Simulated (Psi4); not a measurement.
**SiH2Br− (SMILES [SiH2-]Br): PBE0/jun-cc-pVDZ (sweep point 2)**

Aim: the vertical electron affinity of SiH2Br− at PBE0/jun-cc-pVDZ (sweep point 2), from 2 runs. 

The calculation is run with Psi4 1.11.

**1. The system as given**

SiH2Br− has 4 atoms, charge -1, and is taken as a singlet. SMILES: `[SiH2-]Br`. The shape is that of a GFN2-xTB optimisation.

Bond lengths: Si1–Br2 2.425 Å, Si1–H3 1.496 Å, Si1–H4 1.496 Å. Angles: Br2–Si1–H3 94.3°, Br2–Si1–H4 94.3°, H3–Si1–H4 98.4°.

**2. The energy at PBE0/jun-cc-pVDZ (sweep point 2)**

job.in reads:

```
memory 1600 mb

molecule mol {
  -1 1
  Si    -0.191960    -0.343010    -0.619410
  Br     1.687710    -0.271360     0.911070
  H     -1.209900    -0.529990     0.461390
  H     -0.285850     1.144360    -0.753060
  symmetry c1
}

set {
  reference            rks
  puream               true
  scf_type             pk
  dft_radial_points    99
  dft_spherical_points 590
}

e_tot, wfn = energy("pbe0/jun-cc-pVDZ", return_wfn=True)
```

Started as:

```sh
$ psi4 job.in job.out -n 1
```

job.out, shortened:

```text
[...]
  Running in c1 symmetry.
[...]
  Nuclear repulsion =  129.644243422419237
[...]
  Multiplicity = 1
[...]
  Nalpha       = 26
  Nbeta        = 26
[...]
    Number of basis functions: 63
[...]
   @RKS iter   1: -2864.24480719515714   -1.63731e+00   1.05411e-02 DIIS/ADIIS
[...]
   @RKS iter   8: -2864.45858230915201   -1.55246e-08   5.80090e-07 DIIS
[...]
    Orbital Energies [Eh]
    ---------------------
    Doubly Occupied:
       1A   -483.076987     2A    -66.062119     3A    -62.480025
       4A    -56.253315     5A    -56.251874     6A    -56.251759
       7A     -8.583724     8A     -6.390756     9A     -6.384958
      10A     -6.384530    11A     -5.129517    12A     -3.466106
      13A     -3.461968    14A     -3.459326    15A     -2.472892
      16A     -2.471290    17A     -2.470945    18A     -2.466257
      19A     -2.466252    20A     -0.577746    21A     -0.324581
      22A     -0.161810    23A     -0.154566    24A     -0.118111
      25A     -0.101541    26A     -0.016979
[...]
  @RKS Final Energy: -2864.45858230915201
   => Energetics <=
    Nuclear Repulsion Energy =            129.6442434224192368
    One-Electron Energy =               -4253.8099780091888533
    Two-Electron Energy =                1344.7254549098970529
    DFT Exchange-Correlation Energy =     -85.0183026322791449
    Empirical Dispersion Energy =           0.0000000000000000
    VV10 Nonlocal Energy =                  0.0000000000000000
    Total Energy =                      -2864.4585823091520069
[...]
 Multipole Moments:
 ------------------------------------------------------------------------------------
     Multipole            Electronic (a.u.)      Nuclear  (a.u.)        Total (a.u.)
 ------------------------------------------------------------------------------------
 L = 1.  Multiply by 2.5417464519 to convert [e a0] to [Debye]
 Dipole X            :          9.0904529           -8.0548257            1.0356273
 Dipole Y            :         -0.8225037            1.0329072            0.2104035
 Dipole Z            :          5.7886491           -4.7099316            1.0787175
 Magnitude           :                                                    1.5101075
[...]
```

Run time: 43 s. Hardware: 1 thread of AMD EPYC 7R43 (Zen 3), shared host; peak memory 0.84 GiB.

**3. Doublet [SiH2Br]2−**

calc.dat reads:

```
memory 1600 mb

molecule molecule1 {
  -2 2
  Si    -0.191960    -0.343010    -0.619410
  Br     1.687710    -0.271360     0.911070
  H     -1.209900    -0.529990     0.461390
  H     -0.285850     1.144360    -0.753060
  symmetry c1
}

set globals {
  reference            uks
  puream               true
  scf_type             pk
  dft_radial_points    99
  dft_spherical_points 590
  maxiter              150
}

E, wfn = energy("pbe0/jun-cc-pVDZ", return_wfn=True)
print_variables()
```

Started as:

```sh
$ psi4 -n 1 calc.dat calc.out
```

calc.out, shortened:

```text
[...]
  Running in c1 symmetry.
[...]
  Nuclear repulsion =  129.644243422419237
[...]
  Multiplicity = 2
[...]
  Nalpha       = 27
  Nbeta        = 26
[...]
    Number of basis functions: 63
[...]
   @UKS iter   1: -2863.84197867142348   -1.23448e+00   1.24538e-02 DIIS/ADIIS
[...]
   @UKS iter  11: -2864.30470775390859   -5.89775e-08   8.49164e-07 DIIS
[...]
   @S^2 Observed:                7.511669082E-01
[...]
    Orbital Energies [Eh]
    ---------------------
    Alpha Occupied:
       1A   -482.952323     2A    -65.935598     3A    -62.355445
       4A    -56.128622     5A    -56.127274     6A    -56.127155
       7A     -8.459328     8A     -6.266018     9A     -6.260618
      10A     -6.260177    11A     -5.002649    12A     -3.339301
      13A     -3.335058    14A     -3.332674    15A     -2.348236
      16A     -2.346739    17A     -2.346385    18A     -2.342023
      19A     -2.342017    20A     -0.453764    21A     -0.198115
      22A     -0.036497    23A     -0.029634    24A      0.004885
      25A      0.022176    26A      0.108826    27A      0.186084
    Alpha Virtual:
[...]
  @UKS Final Energy: -2864.30470775390859
   => Energetics <=
    Nuclear Repulsion Energy =            129.6442434224192368
    One-Electron Energy =               -4260.1555507294506242
    Two-Electron Energy =                1351.2883599614028753
    DFT Exchange-Correlation Energy =     -85.0817604082794929
    Empirical Dispersion Energy =           0.0000000000000000
    VV10 Nonlocal Energy =                  0.0000000000000000
    Total Energy =                      -2864.3047077539081329
[...]
 Multipole Moments:
 ------------------------------------------------------------------------------------
     Multipole            Electronic (a.u.)      Nuclear  (a.u.)        Total (a.u.)
 ------------------------------------------------------------------------------------
 L = 1.  Multiply by 2.5417464519 to convert [e a0] to [Debye]
 Dipole X            :         11.6861761           -8.0548257            3.6313504
 Dipole Y            :         -0.7820849            1.0329072            0.2508223
 Dipole Z            :          7.8211241           -4.7099316            3.1111924
 Magnitude           :                                                    4.7884377
[...]
```

It took 48 s on 1 thread of AMD EPYC 7R43 (Zen 3), shared host; peak memory 0.84 GiB.

**4. What came out**

Level: PBE0/jun-cc-pVDZ (sweep point 2).

| quantity | value |
| --- | --- |
| singlet SiH2Br−: total energy | -2864.45858 Eh |
| singlet SiH2Br−: HOMO energy | -0.46 eV |
| singlet SiH2Br−: LUMO energy | 3.45 eV |
| singlet SiH2Br−: HOMO–LUMO gap (to an unbound level, set by the basis) | 3.91 eV |
| doublet [SiH2Br]2−: total energy | -2864.30471 Eh |
| doublet [SiH2Br]2−: HOMO energy (highest over α and β) | 5.06 eV |
| doublet [SiH2Br]2−: LUMO energy (lowest over α and β) | 6.27 eV |
| doublet [SiH2Br]2−: ⟨S²⟩ | 0.751 |
| vertical electron affinity (to the doublet dianion) | -4.187 eV |

In words: The dianion lies 4.19 eV (404 kJ/mol) above the anion: the electron isn't bound at this level, and such a value depends on the basis. The HOMO (doublet [SiH2Br]2−) lies at positive energy, 5.06 eV; only total energies tell whether the electron is bound.
